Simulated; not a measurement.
# KMo: what a guessed cell relaxes into, part 2 of 2

Where does this trial cell of KMo go when cell and atoms are let free?

DFT PBE, scalar-relativistic, plane waves, PAW. The steps go on from the part before.

## 5. Relaxation on the finer mesh

The end of the coarse run is made exact in the group found at a tolerance of 0.06 Å and reduced to its primitive cell.

Contents of input.yaml:

```yaml
crystal:
  lattice:
    - [1.429906281, 0.8255567762, 6.2671055893]
    - [-1.429906281, 0.8255567762, 6.2671055893]
    - [0.0, -1.6511135525, 6.2671055893]
  atoms:
    - { symbol: K, position: [0.5, 0.5, 0.5] }
    - { symbol: Mo, position: [0.0, 0.0, 0.0] }
basis:
  ecutwfc: 420
kpoints:
  mp_grid: { grid: [24, 24, 24] }
hamiltonian:
  xc: pbe
scf:
  occupations: { method: gaussian, width: 0.1 }
output:
  forces: true
  stress: true
  eigenvalues: true
relax:
  adjacent_minimum: "off"
  f_tol: 0.01
  max_steps: 80
  cell: { stress_tol: 0.05 }
```

Started as:

```sh
> dft run input.yaml --threads 1 --pin off --max-ram 2048MiB --backend cpu --events-out ev --progress --plain --runs-dir out
```

What it wrote:

```text
Warning: RAYON_NUM_THREADS=1 ignored (pool sized by the plan → 1); use --threads N
basis.fft_grid_basis auto: the FFT boxes are laid along the combinations [[1, 0, -1], [0, 1, -1], [0, 0, 1]] of the cell's own vectors, 2.860, 2.860 and 6.481 Å long. The dense box has 20×20×45 points. Along the cell's own vectors, as sized, it would have 45×45×45, 5.06 times as many. Of the 12 symmetry operations that the crystal satisfies within crystal.symmetry.tolerance (time reversal apart; of a slab, those that keep its plane) the dense box along the cell's own vectors carries 12, and the one as laid loses 8 of those. basis.fft_grid_basis: typed keeps the cell's own vectors: state it where this run's energies or levels are differenced outside the engine with another run's, or held beside a run that keeps those vectors.
Engine: dft, aarch64-unknown-linux-gnu
Pseudopotentials: kind: paw
Pseudopotential: K, paw, valence charge 9, recommended cutoff 420 eV (normal), K.paw
Pseudopotential: Mo, paw, valence charge 14, recommended cutoff 420 eV (normal), Mo.paw
Functional definition: PBE
  parameter kappa = 0.804
  parameter beta = 0.06672455060314922
  exchange = pbe_x(kappa = kappa, mu = beta*pi^2/3)
  correlation = pbe_c(beta = beta)
Crystal: 2 atoms, lattice volume = 44.389 Å³
Basis set: ecut = 420 eV, 867 PW (Γ), FFT grids on a1−a3, a2−a3, a3, exchange–correlation on 40×40×90 points (8 copies of the dense FFT grid, shifted against one another)
Bands: 16, of which v1, the nominal top of the filled ones, is band 12 counted from 1 (11 counted from 0)
Symmetry: 12 space group operations
Space group: R-3m (ITA 166), of the structure as read, at distance tolerance 3.5e-5 Å
k-points: 1313 of 13824
Non-local potential: K, projectors of the file, l = 0: 3, l = 1: 2, l = 2: 2
Non-local potential: Mo, projectors of the file, l = 0: 3, l = 1: 2, l = 2: 2, l = 3: 1
PAW form: soft (Blöchl's): semilocal exchange-correlation on the pseudo side does not see the compensation charge
PAW one-centre angular grid: K, 110 points (default); XC on 64 Gauss nodes
PAW one-centre angular grid: Mo, 590 points (default); XC on 64 Gauss nodes
Initial density: superposition of atomic densities (neutral atoms: chi_scale 0, normalization atom), corrected by the library's trained network
Initial wavefunctions: pseudopotential atomic-orbital guess
Functional: x = pbe(κ = 0.804, μ = 0.2195149727645171), c = pbe(β = 0.06672455060314922)
SCF iter   1: F=—  HF=-6490.848546 eV  |F-HF|=—  |Δ(HF+E_count)|=         —  Δρ=1.65e-2  dr2=4.75e-1  ethr=1.77e-3  ⟨swp⟩=5.6  Hψ=118627  notcnv=0
preconditioner: auto → none  [metal: Δε(μ)=0.001 eV  Ē_g=10.565 eV  σ=0.100 eV  W_gap=0.00  n_scr=4 (ndim 8)  ℏωp=20.1 eV  f_vac=0.000  D(μ)=1.81/eV (n_scr^D=16)  sad-step TF]
SCF iter   2: F=—  HF=-6490.829999 eV  |F-HF|=—  |Δ(HF+E_count)|=   1.85e-2  Δρ=1.39e-2  dr2=4.05e-1  ethr=1.77e-3  ⟨swp⟩=1.0  Hψ=31512  notcnv=0
SCF iter   3: F=—  HF=-6490.770141 eV  |F-HF|=—  |Δ(HF+E_count)|=   5.99e-2  Δρ=2.58e-3  dr2=6.25e-3  ethr=1.76e-3  ⟨swp⟩=2.0  Hψ=28882  notcnv=0  defer=8
SCF iter   4: F=—  HF=-6490.769479 eV  |F-HF|=—  |Δ(HF+E_count)|=   6.63e-4  Δρ=7.46e-4  dr2=2.62e-4  ethr=2.72e-5  ⟨swp⟩=1.5  Hψ=25014  notcnv=0  defer=47
SCF iter   5: F=—  HF=-6490.769558 eV  |F-HF|=—  |Δ(HF+E_count)|=   7.90e-5  Δρ=2.31e-4  dr2=1.57e-5  ethr=1.14e-6  ⟨swp⟩=2.4  Hψ=27001  notcnv=0  defer=48
SCF iter   6: F=—  HF=-6490.769557 eV  |F-HF|=—  |Δ(HF+E_count)|=   4.15e-7  Δρ=4.62e-5  dr2=4.38e-6  ethr=6.82e-8  ⟨swp⟩=2.4  Hψ=31362  notcnv=0  defer=109
SCF iter   7: F=-6490.769556 eV  HF=-6490.769557 eV  |F-HF|=2.88e-8  |Δ(HF+E_count)|=   6.53e-7  Δρ=8.43e-6  dr2=4.24e-8  ethr=4.35e-10  ⟨swp⟩=4.3  Hψ=88304  notcnv=0
SCF 1 converged in 7 iterations: F = -6490.769556 eV  dr2 = 4.24e-8
relax step   1: F+E_penalty+E_count = -6490.76955650 eV  Δ(F+E_penalty+E_count) = +0.000e0 eV  max|allowed force component| = 4.207e-29 eV/Å  Δτ_max = 0.0000 Å  P = -0.112 GPa  Ω = 44.389 Å³  (7 SCF iters, dr2 threshold 1.00e-7 eV, accepted)
Crystal: 2 atoms, lattice volume = 44.468 Å³
Basis set: ecut = 420 eV, 861 PW (Γ), FFT grids on a1−a3, a2−a3, a3, exchange–correlation on 40×40×90 points (8 copies of the dense FFT grid, shifted against one another)
Initial density: handed on by an earlier stage of this run
Initial wavefunctions: those handed on with the density
iter 1 solved again at ethr=1.04e-7 eV; its pass at ethr=3.10e-3 eV (dr2=2.39e-5 eV) is discarded
SCF iter   1: F=—  HF=-6490.769523 eV  |F-HF|=—  |Δ(HF+E_count)|=         —  Δρ=3.74e-4  dr2=4.45e-5  ethr=1.04e-7  ⟨swp⟩=2.5  Hψ=145658  notcnv=0
eigensolver tolerance schedule calibrated: the retry pair's looser diagonalisation under-reported the residual by θ = 0.46 (0.10/decade); ethr = c·dr2/N_el runs at the constant in force after the calibration composes with the one it found (an armed cap, an earlier calibration), c = 9.3e-2
preconditioner: auto → none  [metal: Δε(μ)=0.001 eV  Ē_g=10.444 eV  σ=0.100 eV  W_gap=0.00  n_scr=4 (ndim 8)  ℏωp=20.1 eV  f_vac=0.000  D(μ)=2.07/eV (n_scr^D=22)]
SCF iter   2: F=—  HF=-6490.769518 eV  |F-HF|=—  |Δ(HF+E_count)|=   5.56e-6  Δρ=1.56e-4  dr2=4.48e-6  ethr=1.04e-7  ⟨swp⟩=2.4  Hψ=30096  notcnv=0
SCF iter   3: F=—  HF=-6490.769520 eV  |F-HF|=—  |Δ(HF+E_count)|=   1.98e-6  Δρ=7.06e-5  dr2=7.59e-7  ethr=1.81e-8  ⟨swp⟩=2.4  Hψ=30841  notcnv=0
iter 4 did not close the SCF: its close was put off for the readings that it lacked (scf_convergence_deferred on its scf_iter line)
SCF iter   4: F=-6490.769520 eV  HF=-6490.769520 eV  |F-HF|=1.28e-8  |Δ(HF+E_count)|=   6.77e-7  Δρ=1.03e-5  dr2=1.38e-8  ethr=3.08e-9  ⟨swp⟩=2.7  Hψ=32564  notcnv=0
iter 5 did not close the SCF: its close was put off for the readings that it lacked (scf_convergence_deferred on its scf_iter line)
SCF iter   5: F=-6490.769520 eV  HF=-6490.769520 eV  |F-HF|=3.25e-10  |Δ(HF+E_count)|=   1.53e-8  Δρ=1.46e-6  dr2=7.90e-10  ethr=5.58e-11  ⟨swp⟩=2.5  Hψ=34250  notcnv=0
SCF iter   6: F=-6490.769520 eV  HF=-6490.769520 eV  |F-HF|=3.64e-12  |Δ(HF+E_count)|=  2.73e-12  Δρ=1.31e-7  dr2=4.26e-12  ethr=3.20e-12  ⟨swp⟩=1.0  Hψ=56550  notcnv=0
SCF 2 converged in 6 iterations: F = -6490.769520 eV  dr2 = 4.26e-12
relax step   2: F+E_penalty+E_count = -6490.76952039 eV  Δ(F+E_penalty+E_count) = +3.611e-5 eV  max|allowed force component| = 5.049e-29 eV/Å  Δτ_max = 0.0000 Å  P = -0.101 GPa  Ω = 44.468 Å³  energy of the carried Pulay correction = -1.115e-5 eV  (6 SCF iters, dr2 threshold 2.00e-7 eV, rejected (line search))
Crystal: 2 atoms, lattice volume = 44.371 Å³
iter 1 solved again at ethr=3.22e-7 eV; its pass at ethr=3.10e-3 eV (dr2=7.41e-5 eV) is discarded
SCF iter   1: F=—  HF=-6490.769860 eV  |F-HF|=—  |Δ(HF+E_count)|=         —  Δρ=2.45e-4  dr2=6.43e-5  ethr=3.22e-7  ⟨swp⟩=3.1  Hψ=138435  notcnv=0
preconditioner: auto → none  [metal: Δε(μ)=0.005 eV  Ē_g=10.436 eV  σ=0.100 eV  W_gap=0.03  n_scr=4 (ndim 8)  ℏωp=20.1 eV  f_vac=0.000  D(μ)=2.06/eV (n_scr^D=22)]
SCF iter   2: F=—  HF=-6490.769847 eV  |F-HF|=—  |Δ(HF+E_count)|=   1.24e-5  Δρ=9.22e-5  dr2=1.75e-6  ethr=2.80e-7  ⟨swp⟩=2.0  Hψ=23742  notcnv=0
SCF iter   3: F=—  HF=-6490.769848 eV  |F-HF|=—  |Δ(HF+E_count)|=   1.12e-7  Δρ=4.53e-5  dr2=3.88e-7  ethr=7.60e-9  ⟨swp⟩=2.4  Hψ=34645  notcnv=0
SCF iter   4: F=—  HF=-6490.769848 eV  |F-HF|=—  |Δ(HF+E_count)|=   2.57e-7  Δρ=8.28e-6  dr2=1.03e-8  ethr=1.68e-9  ⟨swp⟩=2.0  Hψ=24671  notcnv=0
SCF iter   5: F=—  HF=-6490.769848 eV  |F-HF|=—  |Δ(HF+E_count)|=   1.18e-8  Δρ=9.58e-7  dr2=2.24e-10  ethr=4.46e-11  ⟨swp⟩=2.2  Hψ=33783  notcnv=0
SCF iter   6: F=-6490.769848 eV  HF=-6490.769848 eV  |F-HF|=9.09e-13  |Δ(HF+E_count)|=  3.82e-11  Δρ=1.12e-7  dr2=3.53e-12  ethr=1.00e-12  ⟨swp⟩=5.6  Hψ=86913  notcnv=0
SCF 3 converged in 6 iterations: F = -6490.769848 eV  dr2 = 3.53e-12
relax step   3: F+E_penalty+E_count = -6490.76984787 eV  Δ(F+E_penalty+E_count) = -2.914e-4 eV  max|allowed force component| = 8.415e-30 eV/Å  Δτ_max = 0.0000 Å  P = -0.025 GPa  Ω = 44.371 Å³  energy of the carried Pulay correction = +3.367e-7 eV  (6 SCF iters, accepted)
Initial wavefunctions: pseudopotential atomic-orbital guess (no wavefunctions were taken with the density)
iter 1 solved again at ethr=5.70e-6 eV; its pass at ethr=3.10e-3 eV (dr2=1.31e-3 eV) is discarded
SCF iter   1: F=—  HF=-6490.769848 eV  |F-HF|=—  |Δ(HF+E_count)|=         —  Δρ=2.89e-5  dr2=1.04e-8  ethr=5.70e-6  ⟨swp⟩=2.2  Hψ=157689  notcnv=0
eigensolver tolerance schedule: the retry pair's looser diagonalisation over-reported the residual by 126194.74 of it (diagonalisation noise at an unbounded share of the residual, at the tolerance the schedule requests for it); recorded, not acted on — ethr = c·dr2/N_el stays at c = 1.0e-1
preconditioner: auto → none  [metal: Δε(μ)=0.001 eV  Ē_g=10.435 eV  σ=0.100 eV  W_gap=0.01  n_scr=4 (ndim 8)  ℏωp=20.1 eV  f_vac=0.000  D(μ)=2.07/eV (n_scr^D=22)]
SCF iter   2: F=—  HF=-6490.769847 eV  |F-HF|=—  |Δ(HF+E_count)|=   1.18e-6  Δρ=1.45e-5  dr2=2.75e-9  ethr=4.52e-11  ⟨swp⟩=3.2  Hψ=48346  notcnv=0
SCF iter   3: F=—  HF=-6490.769848 eV  |F-HF|=—  |Δ(HF+E_count)|=   5.92e-7  Δρ=6.16e-6  dr2=4.45e-10  ethr=1.19e-11  ⟨swp⟩=1.9  Hψ=24637  notcnv=0
SCF iter   4: F=—  HF=-6490.769848 eV  |F-HF|=—  |Δ(HF+E_count)|=   1.32e-7  Δρ=3.26e-7  dr2=7.34e-11  ethr=1.94e-12  ⟨swp⟩=2.0  Hψ=27891  notcnv=0
iter 5 did not close the SCF: its close was put off for the readings that it lacked (scf_convergence_deferred on its scf_iter line)
SCF iter   5: F=-6490.769848 eV  HF=-6490.769848 eV  |F-HF|=4.55e-12  |Δ(HF+E_count)|=  8.28e-11  Δρ=7.59e-8  dr2=1.20e-12  ethr=1.00e-12  ⟨swp⟩=1.0  Hψ=21008  notcnv=0
SCF iter   6: F=-6490.769848 eV  HF=-6490.769848 eV  |F-HF|=9.09e-13  |Δ(HF+E_count)|=  5.46e-12  Δρ=2.37e-8  dr2=1.38e-13  ethr=1.00e-12  ⟨swp⟩=3.5  Hψ=77389  notcnv=0
SCF 4 converged in 6 iterations: F = -6490.769848 eV  dr2 = 1.38e-13
relax step   4: F+E_penalty+E_count = -6490.76984764 eV  Δ(F+E_penalty+E_count) = +2.342e-7 eV  max|allowed force component| = 4.207e-29 eV/Å  Δτ_max = 0.0000 Å  P = -0.025 GPa  Ω = 44.371 Å³  stress off target by 2.76e-2 GPa  SCF on the basis re-selected at this cell (its energy is not comparable with the rows above)  (6 SCF iters)
basis re-selected at this cell: Δ(F+E_penalty+E_count) = +2.342e-7 eV, ΔP = +0.000 GPa vs the last step (what re-selecting the basis moved, of the pressure what is left beyond the Pulay correction that the steps carried, after the strain that the cell walked since its last selection, with what the two solves' SCF thresholds leave and, on support functions, any second-order correction that the steps lacked; it is no measure of the basis error at this ecutwfc). This SCF's stress stands 2.76e-2 GPa from its target on what of the cell is left free (relax.cell.stress_tol is 5.00e-2 GPa) and its largest allowed force component is 4.21e-29 eV/Å (relax.f_tol is 1.00e-2 eV/Å): within both
SCF converged after 6 iterations
Free energy (F): -6490.769848 eV
Harris-Foulkes:  -6490.769848 eV  (|F-HF|=9.09e-13)
Internal energy: -6490.759504 eV  (E = F + TS)
E sigma→0 (E₀):  -6490.764676 eV
Entropy (-TS):   -0.010343 eV (-5.172 meV/atom)
Fermi energy:    11.845841 eV
--- Per-component energies (eV) ---
  E_band       = -227.831718
  E_kinetic    = 693.417370
  E_local      = -1706.944760  (includes V_loc(G=0)·N_el)
  E_nonlocal   = 157.593505
  E_hartree    = 596.646650
  E_xc         = -317.013712
  E_vxc        = -391.745459  (∫ρ·V_xc dr)
  E_paw        = -3983.540322  (= ΣΔE_a)
  E_vpaw       = -173.445710  (= ΣTr[D̂ρ^β])
  E_aug_tail   = 0.000037  (compensation charges beyond the density's cutoff)
  E_ewald      = -1930.918273
  E_smearing   = -0.010343  (= −TS)
  E_closure    = -0.000000  (closes the sum)
  Σ components = -6490.769848   (vs F -6490.769848, Δ=0.00e0)
--- Forces (eV/Å), atoms counted from 1 ---
  atom   1  K      0.00000000     0.00000000     0.00000000
  atom   2  Mo     0.00000000     0.00000000     0.00000000
  max |Σ_I F_I| component: 1.18e-28 eV/Å
--- Stress (GPa, compression-positive) ---
       -0.027586      -0.000000       0.000000
       -0.000000      -0.027586      -0.000000
        0.000000      -0.000000      -0.019816
  P = ⅓ Tr σ = -0.0250 GPa (-0.250 kbar)
--- Band table (eV; the first three rows and the last of 1313) ---
  k-point 0: bands = ["-48.8742", "-22.9621", "-22.3984", "-22.3984", "-21.0340", "-4.1420", "-2.8654", "-2.8654", "6.9731", "9.5614", "11.7345", "11.7345", "12.3152", "13.5682", "14.1515", "14.1515"]
  k-point 1: bands = ["-48.8720", "-22.9599", "-22.4142", "-22.4021", "-21.0226", "-4.1313", "-2.9248", "-2.8773", "7.0378", "9.6044", "11.6843", "11.7864", "12.2224", "13.6462", "14.1362", "14.2068"]
  k-point 2: bands = ["-48.8656", "-22.9533", "-22.4605", "-22.4127", "-20.9888", "-4.0995", "-3.0963", "-2.9121", "7.2275", "9.7280", "11.5461", "11.9407", "11.9868", "13.8617", "14.0914", "14.3334"]
  k-point 1312: bands = ["-48.8742", "-22.9641", "-22.3984", "-22.3984", "-21.0309", "-4.1654", "-2.8654", "-2.8654", "7.3312", "10.2450", "10.4401", "11.7376", "11.7376", "13.9788", "14.1707", "14.1707"]
--- Relaxed structure (3 steps of the walk, 2 accepted, 1 SCFs on fresh bases) ---
  F+E_penalty+E_count = -6490.76984764 eV   max|allowed force component| = 4.207e-29 eV/Å   (the final SCF, on the basis selected at the relaxed cell)
  cell:  # Å, volume = 44.3708 Å³
    - [1.4276530980739974, 0.8242559004657125, 6.284365818873546]
    - [-1.4276530980739974, 0.8242559004657125, 6.284365818873546]
    - [2.2726120803742733e-34, -1.6485118009815642, 6.284365818866969]
  atoms:
    - { symbol: K, position: [0.5, 0.5, 0.4999999999999999] }
    - { symbol: Mo, position: [2.1859279388447967e-36, 4.9919538331043445e-36, 1.3309299718190623e-35] }
```

Wall time 3.9 min (1 thread of Arm Neoverse V1, shared host); peak memory 1 GiB.

The steps of the relaxation:

| step | E - E(step 1) (eV/cell) | largest force component (eV/Å) | pressure (GPa) | volume (Å³) |
| --- | --- | --- | --- | --- |
| 1 | 0.0000 | 0.0000 | -0.11 | 44.39 |
| 2 | 0.0000 | 0.0000 | -0.10 | 44.47 |
| 3 | -0.0003 | 0.0000 | -0.03 | 44.37 |
| 4 | -0.0003 | 0.0000 | -0.02 | 44.37 |

Step 1 is the start. Step 4 repeats the geometry before it on a plane-wave basis chosen anew for that cell, so its energy need not be comparable with the rows above. Step 2 was tried and not accepted.

Lengths and angles in the start's conventional setting:

|  | before | after | change |
| --- | --- | --- | --- |
| a (Å) | 2.860 | 2.855 | -0.2 % |
| b (Å) | 2.860 | 2.855 | -0.2 % |
| c (Å) | 18.801 | 18.853 | +0.3 % |
| volume (Å³/atom) | 22.19 | 22.19 | 0.0 % |
| shortest distance (Å) | 2.860 | 2.855 | -0.2 % |
| space group (0.01 Å) | R-3m | R-3m | same |

The run keeps the 12 symmetry operations of the start, so it could not have lowered the symmetry.

## 6. A further run, with the input changed

Contents of input.yaml:

```yaml
crystal:
  lattice:
    - [1.4276530981, 0.8242559005, 6.2843658189]
    - [-1.4276530981, 0.8242559005, 6.2843658189]
    - [0.0, -1.648511801, 6.2843658189]
  atoms:
    - { symbol: K, position: [0.5, 0.5, 0.5] }
    - { symbol: Mo, position: [0.0, 0.0, 0.0] }
basis:
  ecutwfc: 420
kpoints:
  mp_grid: { grid: [24, 24, 24] }
hamiltonian:
  xc: pbe
scf:
  occupations: { method: gaussian, width: 0.1 }
  max_iter: 2.5
output:
  forces: true
  eigenvalues: true
  stress: true
```

Started as:

```sh
> dft run input.yaml --threads 1 --pin off --max-ram 2048MiB --backend cpu --events-out ev --progress --plain --runs-dir out
```

What it wrote:

```text
Error: YAML parse error: error: line 17 column 13: invalid u64
  --> <input>:17:13
   |
15 | scf:
16 |   occupations: { method: gaussian, width: 0.1 }
17 |   max_iter: 2.5
   |             ^ invalid u64
18 | output:
19 |   forces: true
   |
```

It took 0.03 s on 1 thread of Arm Neoverse V1, shared host; peak memory 0.021 GiB.

## 7. What went wrong

Nothing was computed: the input was turned down at the start. The line that matters: «line 17 column 13: invalid u64»

The suspect setting: scf.max_iter is 2.5. 

Remedy: delete scf.max_iter (the default then holds).

## 8. What came out

What follows sums up all 2 parts. Changes of volume or cell count from the first structure of part 1.

| quantity | value |
| --- | --- |
| symmetry at the end (tolerance 0.05 Å) | space group R-3m (No. 166) |
| conventional cell | a = 2.855 Å, b = 2.855 Å, c = 18.853 Å, α = 90.00°, β = 90.00°, γ = 120.00° |
| volume | 22.19 Å³/atom |
| energy over the elements | +1.52 eV/atom |
| gap on the mesh | none (metal) |

**Reading.** The space group R-3m (No. 166) is kept, and the volume per atom shrinks by 47.2 % from the first guess. With a positive formation energy it can't be a ground state. No finished test with a distortion of lower symmetry is shown, so the end may be a saddle point. Other magnetic orders were not searched.
